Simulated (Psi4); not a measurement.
# C2H3Te (SMILES C=C[Te]): UBLYP/def2-SVP (core potential)

What is the vertical ionisation energy of C2H3Te at UBLYP/def2-SVP (core potential)? 

Program for the calculation: Psi4 1.11.

20 further runs of the same task are left out: 17 that didn't finish, 3 set aside as unsound or not needed.

**1. The structure to begin with**

The species is C2H3Te (6 atoms), meant as a doublet with charge 0. As SMILES, `C=C[Te]`. The shape is that of a PBE0-D4/def2-TZVP optimisation.

Bond lengths: C1–C2 1.335 Å, C2–Te3 2.072 Å, C1–H4 1.084 Å, C1–H5 1.087 Å, C2–H6 1.085 Å. Angles: C1–C2–Te3 122.8°, C1–C2–H6 120.3°, Te3–C2–H6 116.9°, C2–C1–H4 121.8°, C2–C1–H5 120.9°, H4–C1–H5 117.3°.

**2. Energy and gradient at UBLYP/def2-SVP (core potential)**

File calc.py:

```python
import psi4

psi4.set_memory(1600000000)
psi4.set_num_threads(1)
psi4.set_output_file('output.dat', False)

molecule = psi4.geometry("""
0 2
C
C 1 1.335165
Te 2 2.072043 1 122.75936
H 1 1.084331 2 121.75915 3 0.00849
H 1 1.08717 4 117.31471 2 -179.99113
H 2 1.085242 1 120.30711 4 179.9989
symmetry c1
no_reorient
no_com
""")

options = {'basis': 'def2-SVP', 'reference': 'uks', 'puream': True, 'e_convergence': 1e-09, 'd_convergence': 1e-08, 'scf_type': 'pk', 'dft_radial_points': 99, 'dft_spherical_points': 590, 'maxiter': 200}
psi4.set_options(options)

e_tot, wfn = psi4.gradient("BLYP", return_wfn=True)
psi4.oeprop(wfn, "DIPOLE", "MAYER_INDICES", "WIBERG_LOWDIN_INDICES")
print('gradient / Eh bohr^-1')
print(e_tot.np.round(6))
print(f'energy = {wfn.energy():.10f} Eh')
```

The run is started by

```
$ python calc.py
```

output.dat:

```text
[...]
    !!!  WARNING: ECP capability is in beta. Please check occupations closely.  !!!
[...]
  Running in c1 symmetry.
[...]
  Nuclear repulsion =  102.143324553782378
[...]
  Multiplicity = 2
[...]
  Nalpha       = 20
  Nbeta        = 19
[...]
    Number of basis functions: 69
[...]
   @UKS iter   1:  -345.44693663232169   -1.95861e+00   1.13015e-02 ADIIS/DIIS
[...]
   @UKS iter  16:  -345.82816512235672   -3.01270e-12   8.45727e-09 DIIS
[...]
   @S^2 Observed:                7.545367607E-01
[...]
    Orbital Energies [Eh]
    ---------------------
    Alpha Occupied:
       1A     -9.953544     2A     -9.950702     3A     -6.029838
       4A     -4.207719     5A     -4.205330     6A     -4.190159
       7A     -1.491837     8A     -1.490831     9A     -1.478184
      10A     -1.476343    11A     -1.472961    12A     -0.702094
      13A     -0.571469    14A     -0.494506    15A     -0.417476
      16A     -0.371349    17A     -0.282965    18A     -0.281888
      19A     -0.198986    20A     -0.175312
    Alpha Virtual:
      21A     -0.044178    22A     -0.016111    23A      0.054911
      24A      0.080351    25A      0.141484    26A      0.200585
[...]
  @UKS Final Energy:  -345.82816512235672
   => Energetics <=
    Nuclear Repulsion Energy =            102.1433245537823780
    One-Electron Energy =                -774.2553498365487030
    Two-Electron Energy =                 358.8764160792682674
    DFT Exchange-Correlation Energy =     -32.5925559188586220
    Empirical Dispersion Energy =           0.0000000000000000
    VV10 Nonlocal Energy =                  0.0000000000000000
    Total Energy =                       -345.8281651223567223
[...]
  -Total Gradient:
     Atom            X                  Y                   Z
    ------   -----------------  -----------------  -----------------
       1        0.000010527665    -0.001698717521     0.014480126706
       2       -0.000008911132    -0.001898090974    -0.010966083370
       3        0.000001055084     0.014306367260    -0.010814774164
       4       -0.000000813659     0.009505862063     0.006730459075
       5       -0.000004269588    -0.009845566629     0.006429614925
       6        0.000002415467    -0.010379505767    -0.005852097148
[...]
 Multipole Moments:
 ------------------------------------------------------------------------------------
     Multipole            Electronic (a.u.)      Nuclear  (a.u.)        Total (a.u.)
 ------------------------------------------------------------------------------------
 L = 1.  Multiply by 2.5417464519 to convert [e a0] to [Debye]
 Dipole X            :         -0.0000042            0.0000125            0.0000084
 Dipole Y            :        -28.2361133           28.6203824            0.3842691
 Dipole Z            :         29.3643491          -29.7727890           -0.4084398
 Magnitude           :                                                    0.5607904
[...]
```

The script printed:

```text
gradient / Eh bohr^-1
[[ 1.1000e-05 -1.6990e-03  1.4480e-02]
 [-9.0000e-06 -1.8980e-03 -1.0966e-02]
 [ 1.0000e-06  1.4306e-02 -1.0815e-02]
 [-1.0000e-06  9.5060e-03  6.7300e-03]
 [-4.0000e-06 -9.8460e-03  6.4300e-03]
 [ 2.0000e-06 -1.0380e-02 -5.8520e-03]]
energy = -345.8281651224 Eh
```

Run time: 15 s. Hardware: 1 thread of Intel Xeon 6975P-C (Granite Rapids), shared host; peak memory 0.85 GiB.

**3. The singlet cation**

File job.py:

```python
import psi4

psi4.set_memory(1600000000)
psi4.set_num_threads(1)
psi4.set_output_file('run.log', False)

m = psi4.geometry("""
1 1
C     -0.421200     0.153700    -0.624900
C      0.285200     0.088300     0.506200
Te     1.239900    -1.640400     1.133500
H     -0.532000    -0.704000    -1.279000
H     -0.910300     1.076900    -0.925600
H      0.380700     0.961500     1.143500
symmetry c1
""")

options = {'basis': 'def2-SVP', 'reference': 'rks', 'puream': True, 'e_convergence': 1e-09, 'd_convergence': 1e-06, 'scf_type': 'pk', 'dft_radial_points': 99, 'dft_spherical_points': 590, 'maxiter': 100, 'soscf': True, 'soscf_start_convergence': 0.001}
psi4.set_options(options)

energy_value, wavefunction = psi4.gradient('BLYP', molecule=m, return_wfn=True)
psi4.oeprop(wavefunction, 'DIPOLE', 'MAYER_INDICES', 'MULLIKEN_CHARGES', title='BLYP')
print('gradient / Eh bohr^-1')
print(energy_value.np.round(6))
print(f'energy = {wavefunction.energy():.10f} Eh')
```

The run is started by

```
$ python job.py
```

run.log (excerpt; [...] marks lines left out):

```text
[...]
  Running in c1 symmetry.
[...]
  Nuclear repulsion =  102.143339092965476
[...]
  Multiplicity = 1
[...]
  Nalpha       = 19
  Nbeta        = 19
[...]
    Number of basis functions: 69
[...]
   @RKS iter   1:  -345.21801210535148   -1.69135e+00   9.89332e-03 ADIIS/DIIS
[...]
   @RKS iter  26:  -345.51373549778395   -7.45786e-11   3.96709e-08 SOKS, nmicro=conv
[...]
  @RKS Final Energy:  -345.51373549778395
   => Energetics <=
    Nuclear Repulsion Energy =            102.1433390929654763
    One-Electron Energy =                -764.4410370014563796
    Two-Electron Energy =                 349.0930110293288635
    DFT Exchange-Correlation Energy =     -32.3090486186219081
    Empirical Dispersion Energy =           0.0000000000000000
    VV10 Nonlocal Energy =                  0.0000000000000000
    Total Energy =                       -345.5137354977839550
[...]
  -Total Gradient:
     Atom            X                  Y                   Z
    ------   -----------------  -----------------  -----------------
       1        0.011606306033     0.011660770283     0.025577251227
       2       -0.033829731373     0.014917150065    -0.047681051149
       3       -0.003196016418     0.004754237286    -0.002670381984
       4        0.007398273275     0.026361534589     0.026702774180
       5        0.021502065288    -0.040478156585     0.013282517523
       6       -0.003475571357    -0.017224874252    -0.015207451133
[...]
 Multipole Moments:
 ------------------------------------------------------------------------------------
     Multipole            Electronic (a.u.)      Nuclear  (a.u.)        Total (a.u.)
 ------------------------------------------------------------------------------------
 L = 1.  Multiply by 2.5417464519 to convert [e a0] to [Debye]
 Dipole X            :         22.0833519          -21.6896127            0.3937392
 Dipole Y            :        -29.3039764           28.9502457           -0.3537307
 Dipole Z            :         20.3806934          -19.9245776            0.4561158
 Magnitude           :                                                    0.6987114
[...]
  Mulliken Charges: (a.u.)
   Center  Symbol    Alpha    Beta     Spin     Total
       1     C     3.11362  3.11362  0.00000 -0.22725
       2     C     3.11134  3.11134  0.00000 -0.22268
       3    TE    11.46255 11.46255  0.00000  1.07490
[...]
```

On the terminal:

```text
gradient / Eh bohr^-1
[[ 0.011606  0.011661  0.025577]
 [-0.03383   0.014917 -0.047681]
 [-0.003196  0.004754 -0.00267 ]
 [ 0.007398  0.026362  0.026703]
 [ 0.021502 -0.040478  0.013283]
 [-0.003476 -0.017225 -0.015207]]
energy = -345.5137354978 Eh
```

Wall time 41 s (1 thread of Intel Xeon 6975P-C (Granite Rapids), shared host); peak memory 0.85 GiB.

**4. Results**

Level: UBLYP/def2-SVP (core potential).

| quantity | value |
| --- | --- |
| doublet C2H3Te: total energy | -345.82817 Eh |
| doublet C2H3Te: dipole moment | 1.43 D |
| doublet C2H3Te: HOMO energy (highest over α and β) | -4.56 eV |
| doublet C2H3Te: LUMO energy (lowest over α and β) | -4.53 eV |
| doublet C2H3Te: ⟨S²⟩ | 0.755 |
| doublet C2H3Te: largest force on an atom | 0.922 eV/Å |
| singlet cation: total energy | -345.51374 Eh |
| singlet cation: HOMO energy | -11.69 eV |
| singlet cation: LUMO energy | -11.05 eV |
| singlet cation: HOMO–LUMO gap | 0.63 eV |
| singlet cation: largest force on an atom | 3.103 eV/Å |
| vertical ionisation energy (to the singlet cation) | 8.556 eV |

**Reading.** The vertical ionisation energy comes to 8.56 eV (197 kcal/mol). The largest force (doublet C2H3Te) is 0.92 eV/Å: the shape isn't a stationary point for this species at this level. Only the singlet of the ionised species was computed; a triplet could lie lower.
